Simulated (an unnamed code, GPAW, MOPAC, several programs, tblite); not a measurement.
# Si2HCl (a single layer): cheap methods against density-functional theory, part 2 of 2

Si2HCl as a single layer in vacuum is computed with 9 methods, up to r2SCAN.

Several programs; a static lattice, no spin polarisation.

## Step 6: coarse PBE (low cutoff and mesh, the unnamed code)

input.yaml

```yaml
crystal:
  lattice:
    - [3.8823597884, 0.0, 0.0]
    - [-1.9411798942, 3.3622222034, 0.0]
    - [0.0, 0.0, 32.0992]
  atoms:
    - { symbol: Si, position: [0.3333333333, 0.6666666667, 0.3224225337] }
    - { symbol: Si, position: [0.6666666667, 0.3333333333, 0.2997606841] }
    - { symbol: H, position: [0.3333333333, 0.6666666667, 0.3690033678] }
    - { symbol: Cl, position: [0.6666666667, 0.3333333333, 0.2355231144] }
  periodic: [true, true, false]
kpoints:
  mp_grid: { grid: [6, 6, 1] }
  band_path:
    path: [[0.0, 0.0, 0.0], [0.5, 0.0, 0.0], [0.3333333333, 0.3333333333, 0.0]]
    npoints: 1
hamiltonian:
  xc: pbe
scf:
  occupations: { method: fermi_dirac, width: 0.02 }
  n_extra_bands: 5
output:
  forces: true
  stress: true
  eigenvalues: true
basis:
  ecutwfc: 260
```

Launch:

```console
> dft run input.yaml --threads 2 --pin off --max-ram 2764MiB --backend cpu --events-out ev --progress --plain --runs-dir out
```

The program printed:

```text
Warning: basis.ecutwfc = 260 eV is below the records' recommended 420 eV, and the density's cutoff is lower with it unless basis.ecutrho_ratio is high enough to keep the records' density cutoff: compare with a run at a higher cutoff
Warning: RAYON_NUM_THREADS=2 ignored (pool sized by the plan → 2); use --threads N
scf.n_extra_bands = 5 over 8 filled bands (N_el = 16.0): the run solves 13 bands
Engine: dft, aarch64-unknown-linux-gnu
Pseudopotentials: kind: paw
Pseudopotential: Si, paw, valence charge 4, recommended cutoff 420 eV (normal), Si.paw
Pseudopotential: H, paw, valence charge 1, recommended cutoff 420 eV (normal), H.paw
Pseudopotential: Cl, paw, valence charge 7, recommended cutoff 420 eV (normal), Cl.paw
Functional definition: PBE
  parameter kappa = 0.804
  parameter beta = 0.06672455060314922
  exchange = pbe_x(kappa = kappa, mu = beta*pi^2/3)
  correlation = pbe_c(beta = beta)
Crystal: 4 atoms, lattice volume = 419.002 Å³
Basis set: ecut = 260 eV, 3961 PW (Γ), exchange–correlation on 48×48×360 points (8 copies of the dense FFT grid, shifted against one another)
Bands: 13, of which v1, the nominal top of the filled ones, is band 8 counted from 1 (7 counted from 0)
Symmetry: 6 space group operations
Space group: P3m1 (ITA 156), of the structure as read, at distance tolerance 7.5e-5 Å
k-points: 7 of 36 (time reversal used)
Non-local potential: Si, projectors of the file, l = 0: 2, l = 1: 2, l = 2: 2
Non-local potential: H, projectors of the file, l = 0: 2, l = 1: 1
Non-local potential: Cl, projectors of the file, l = 0: 2, l = 1: 2, l = 2: 2
PAW form: soft (Blöchl's): semilocal exchange-correlation on the pseudo side does not see the compensation charge
PAW one-centre angular grid: Si, 110 points (default); XC on 64 Gauss nodes
PAW one-centre angular grid: H, 110 points (default); XC on 64 Gauss nodes
PAW one-centre angular grid: Cl, 110 points (default); XC on 64 Gauss nodes
Initial density: superposition of atomic densities (neutral atoms: chi_scale 0, normalization atom), corrected by the library's trained network
Initial wavefunctions: pseudopotential atomic-orbital guess
Functional: x = pbe(κ = 0.804, μ = 0.2195149727645171), c = pbe(β = 0.06672455060314922)
SCF iter   1: F=—  HF=-2368.055945 eV  |F-HF|=—  |Δ(HF+E_count)|=         —  Δρ=1.81e-3  dr2=3.68e-2  ethr=1.77e-3  ⟨swp⟩=11.1  Hψ=914  notcnv=0
preconditioner: auto → none  [insulator: Δε(μ)=1.841 eV  Ē_g=8.745 eV  σ=0.020 eV  W_gap=1.00  n_scr=16 (ndim 8)  ℏωp=6.8 eV  f_vac=0.767  D(μ)=0.00/eV (n_scr^D=0)  ε∞_Penn≈1.6]
SCF iter   2: F=—  HF=-2368.066670 eV  |F-HF|=—  |Δ(HF+E_count)|=   1.07e-2  Δρ=1.70e-3  dr2=8.02e-2  ethr=2.30e-4  ⟨swp⟩=4.9  Hψ=271  notcnv=0  defer=7
SCF iter   3: F=—  HF=-2368.053081 eV  |F-HF|=—  |Δ(HF+E_count)|=   1.36e-2  Δρ=8.68e-4  dr2=4.59e-3  ethr=2.30e-4  ⟨swp⟩=3.0  Hψ=144  notcnv=0  defer=7
SCF iter   4: F=—  HF=-2368.053657 eV  |F-HF|=—  |Δ(HF+E_count)|=   5.75e-4  Δρ=3.03e-4  dr2=2.09e-4  ethr=2.87e-5  ⟨swp⟩=3.7  Hψ=197  notcnv=0  defer=7
SCF iter   5: F=—  HF=-2368.053905 eV  |F-HF|=—  |Δ(HF+E_count)|=   2.49e-4  Δρ=6.78e-5  dr2=7.46e-6  ethr=1.31e-6  ⟨swp⟩=3.3  Hψ=192  notcnv=0  defer=7
SCF iter   6: F=—  HF=-2368.053442 eV  |F-HF|=—  |Δ(HF+E_count)|=   4.64e-4  Δρ=1.74e-5  dr2=6.34e-7  ethr=4.66e-8  ⟨swp⟩=2.6  Hψ=181  notcnv=0  defer=7
SCF iter   7: F=-2368.053443 eV  HF=-2368.053443 eV  |F-HF|=4.24e-8  |Δ(HF+E_count)|=   1.46e-6  Δρ=3.27e-6  dr2=3.39e-8  ethr=6.25e-10  ⟨swp⟩=15.1  Hψ=636  notcnv=0
SCF 1 converged in 7 iterations: F = -2368.053443 eV  dr2 = 3.39e-8
NSCF: frozen V_eff on 3 k-points
SCF converged after 7 iterations
Free energy (F): -2368.053443 eV
Harris-Foulkes:  -2368.053443 eV  (|F-HF|=4.24e-8)
Internal energy: -2368.053443 eV  (E = F + TS)
E sigma→0 (E₀):  -2368.053443 eV
Fermi energy:    -4.498235 eV
--- Per-component energies (eV) ---
  E_band       = -176.458027
  E_kinetic    = 255.224192
  E_local      = -11561.803626  (includes V_loc(G=0)·N_el)
  E_nonlocal   = 81.826753
  E_hartree    = 5638.465065
  E_xc         = -225.922888
  E_vxc        = -226.249415  (∫ρ·V_xc dr)
  E_paw        = -1685.358393  (= ΣΔE_a)
  E_vpaw       = -2.387461  (= ΣTr[D̂ρ^β])
  E_aug_tail   = 0.001516  (compensation charges beyond the density's cutoff)
  E_ewald      = 5129.513939
  E_smearing   = -0.000000  (= −TS)
  E_closure    = -0.000000  (closes the sum)
  Σ components = -2368.053443   (vs F -2368.053443, Δ=0.00e0)
--- Forces (eV/Å), atoms counted from 1 ---
  atom   1  Si    -0.00000000     0.00000000    -0.15627940
  atom   2  Si     0.00000000    -0.00000000     0.16974577
  atom   3  H      0.00000000     0.00000000     0.24965583
  atom   4  Cl    -0.00000000     0.00000000    -0.26328373
  max |Σ_I F_I| component: 1.62e-4 eV/Å
--- 2D stress c σ (N/m, compression-positive) ---
        0.733657      -0.000000       0.000000
       -0.000000       0.733657       0.000000
        0.000000       0.000000       0.000000
  P = ½ c Tr σ = 0.7337 N/m
--- Band table (eV; the first three rows and the last of 7) ---
  k-point 0: bands = ["-20.9413", "-15.7616", "-11.3676", "-8.8266", "-7.8265", "-7.8265", "-5.4236", "-5.4236", "-3.5756", "-1.7113 (-1.7112°)", "-1.7113 (-1.7112°)", "-1.6931", "-0.5694"]
  k-point 1: bands = ["-20.8875", "-15.4794", "-11.3374", "-8.9047", "-8.3827", "-7.9636", "-6.8014", "-5.8309", "-2.9491", "-1.9042 (-1.9041°)", "-0.8519 (-0.8522°)", "-0.7085", "-0.1348"]
  k-point 2: bands = ["-20.7768", "-14.6796", "-11.6553", "-9.6269", "-9.0075", "-8.2323", "-7.7395", "-6.3511", "-3.3662", "-1.8804", "-0.7817 (-0.7816°)", "0.7435", "0.8214"]
  k-point 6: bands = ["-20.6919", "-13.1875", "-12.8684", "-9.6350", "-9.3583", "-9.3120", "-7.7704", "-7.6379", "-1.8531", "-1.0529", "-0.2238", "1.1192", "1.2866"]
  ° read free of the cell's end (the report's vacuum.weakly_bound_levels)
```

Run time: 2.4 s. Hardware: 2 threads of Arm Neoverse V1, shared host; peak memory 0.36 GiB.

Gap 1.85 eV.

## Step 7: PBE (plane waves, the unnamed code)

Changes to input.yaml since step 6:

```diff
@@ -12,3 +12,3 @@
 kpoints:
-  mp_grid: { grid: [6, 6, 1] }
+  mp_grid: { grid: [12, 12, 1] }
   band_path:
@@ -19,3 +19,3 @@
 scf:
-  occupations: { method: fermi_dirac, width: 0.02 }
+  occupations: { method: fixed }
   n_extra_bands: 5
@@ -25,3 +25 @@
   eigenvalues: true
-basis:
-  ecutwfc: 260
```

Launch:

```console
> dft run input.yaml --threads 2 --pin off --max-ram 2764MiB --backend cpu --events-out ev --progress --plain --runs-dir out
```

The program printed, cut to the lines that bear on the results:

```text
Warning: RAYON_NUM_THREADS=2 ignored (pool sized by the plan → 2); use --threads N
scf.n_extra_bands = 5 over 8 filled bands (N_el = 16.0): the run solves 13 bands
[...]
[... 5 set-up lines as earlier in the session ...]
[...]
Crystal: 4 atoms, lattice volume = 419.002 Å³
Basis set: ecut = 420 eV, 8327 PW (Γ), exchange–correlation on 54×54×432 points (8 copies of the dense FFT grid, shifted against one another)
Bands: 13, of which v1, the nominal top of the filled ones, is band 8 counted from 1 (7 counted from 0)
[... 2 set-up lines as earlier in the session ...]
[...]
NSCF: frozen V_eff on 3 k-points
SCF converged after 7 iterations
Free energy (F): -2368.255657 eV
[...]
E sigma→0 (E₀):  -2368.255657 eV
Fermi energy:    -5.433866 eV
[...]
--- Forces (eV/Å), atoms counted from 1 ---
  atom   1  Si    -0.00000000     0.00000000    -0.07224664
  atom   2  Si     0.00000000    -0.00000000     0.15341492
  atom   3  H      0.00000000     0.00000000     0.15996966
  atom   4  Cl    -0.00000000     0.00000000    -0.24128669
[...]
--- 2D stress c σ (N/m, compression-positive) ---
        0.672911      -0.000000       0.000000
       -0.000000       0.672911       0.000000
        0.000000       0.000000       0.000000
  P = ½ c Tr σ = 0.6729 N/m
--- Band table (eV; the first three rows and the last of 19) ---
  k-point 0: bands = ["-20.9417", "-15.7539", "-11.3686", "-8.8344", "-7.8320", "-7.8320", "-5.4339", "-5.4339", "-3.5764", "-1.7221 (-1.7221°)", "-1.7221 (-1.7221°)", "-1.6860", "-0.5443"]
[...]
  ° read free of the cell's end (the report's vacuum.weakly_bound_levels)
```

Run time: 9.9 s. Hardware: 2 threads of Arm Neoverse V1, shared host; peak memory 0.53 GiB.

Gap 1.86 eV.

## Step 8: r2SCAN (plane waves, the unnamed code)

Changes to input.yaml since step 7:

```diff
@@ -17,3 +17,3 @@
 hamiltonian:
-  xc: pbe
+  xc: r2scan
 scf:
```

Launch:

```console
> dft run input.yaml --threads 2 --pin off --max-ram 2764MiB --backend cpu --events-out ev --progress --plain --runs-dir out
```

The program printed, cut to the lines that bear on the results:

```text
Warning: RAYON_NUM_THREADS=2 ignored (pool sized by the plan → 2); use --threads N
scf.n_extra_bands = 5 over 8 filled bands (N_el = 16.0): the run solves 13 bands
[...]
[... 1 set-up line as earlier in the session ...]
Pseudopotential: Si, paw, valence charge 4, recommended cutoff 500 eV (meta_gga), Si.paw
Pseudopotential: H, paw, valence charge 1, recommended cutoff 500 eV (meta_gga), H.paw
Pseudopotential: Cl, paw, valence charge 7, recommended cutoff 500 eV (meta_gga), Cl.paw
Functional definition: r2SCAN
[...]
Crystal: 4 atoms, lattice volume = 419.002 Å³
Basis set: ecut = 500 eV, 10599 PW (Γ), exchange–correlation on 120×120×960 points (64 copies of the dense FFT grid, shifted against one another)
Bands: 13, of which v1, the nominal top of the filled ones, is band 8 counted from 1 (7 counted from 0)
[... 2 set-up lines as earlier in the session ...]
[...]
NSCF: frozen V_eff on 3 k-points
SCF converged after 8 iterations
Free energy (F): -2379.066269 eV
[...]
E sigma→0 (E₀):  -2379.066269 eV
Fermi energy:    -5.624167 eV
[...]
--- Forces (eV/Å), atoms counted from 1 ---
  atom   1  Si    -0.00000000     0.00000000    -0.00004658
  atom   2  Si     0.00000000    -0.00000000     0.00042277
  atom   3  H     -0.00000000     0.00000000    -0.00029582
  atom   4  Cl    -0.00000000     0.00000000    -0.00014802
[...]
--- 2D stress c σ (N/m, compression-positive) ---
       -0.000923      -0.000000       0.000000
       -0.000000      -0.000923       0.000000
        0.000000       0.000000       0.000000
  P = ½ c Tr σ = -0.0009 N/m
--- Band table (eV; the first three rows and the last of 19) ---
  k-point 0: bands = ["-21.9039", "-16.4063", "-11.8125", "-9.2133", "-8.2013", "-8.2013", "-5.6242", "-5.6242", "-3.4845", "-1.6407 (-1.6407°)", "-1.6407 (-1.6407°)", "-1.1712", "-0.2829"]
[...]
  ° read free of the cell's end (the report's vacuum.weakly_bound_levels)
```

Wall time 25 s (2 threads of Arm Neoverse V1, shared host); peak memory 1.3 GiB.

Gap 2.14 eV.

## Step 9: All methods side by side

Run the same way but not shown above: PM7, GLLB-SC.

Gap and time are those of the single point on the reference cell. Times are rough (shared host). GLLB-SC's gap includes its derivative discontinuity.

| method | kind | gap (eV) | atoms computed | CPU time |
| --- | --- | --- | --- | --- |
| PM6 | semi-empirical | 4.56 | 36 | – |
| PM7 | semi-empirical | 7.48 | 36 | – |
| GFN1-xTB (tblite) | tight binding | 1.28 | 36 | – |
| GFN2-xTB (tblite) | tight binding | 1.89 | 36 | – |
| PBE/single-zeta | small basis | 1.90 | 4 | – |
| coarse PBE | low cutoff and mesh | 1.85 | 4 | 4.5 s |
| GLLB-SC | model potential | 3.07 | 4 | – |
| PBE | plane waves | 1.86 | 4 | 19 s |
| r2SCAN | plane waves | 2.14 | 4 | 49 s |

## Step 10: Results

What follows sums up all 2 parts.

| quantity | value |
| --- | --- |
| r2SCAN | gap 2.14 eV |
| gap: nearest and farthest of the other methods | GFN2-xTB (tblite), PBE/single-zeta (about 0.24 eV off); PM7 (+5.34 eV) |

What this shows: For the gap (full PBE left aside), GFN2-xTB (tblite), PBE/single-zeta tie for nearest to r2SCAN; PM7 is farthest. A minimal basis or a coarse cutoff and mesh shifts results by its own error, so closeness to r2SCAN can be chance. Cluster runs see only the k-points that fold onto the zone centre, so their gaps can miss the band edges. GLLB-SC is compared with its derivative discontinuity added. r2SCAN is a yardstick, not the truth: it usually gives gaps below the measured ones.
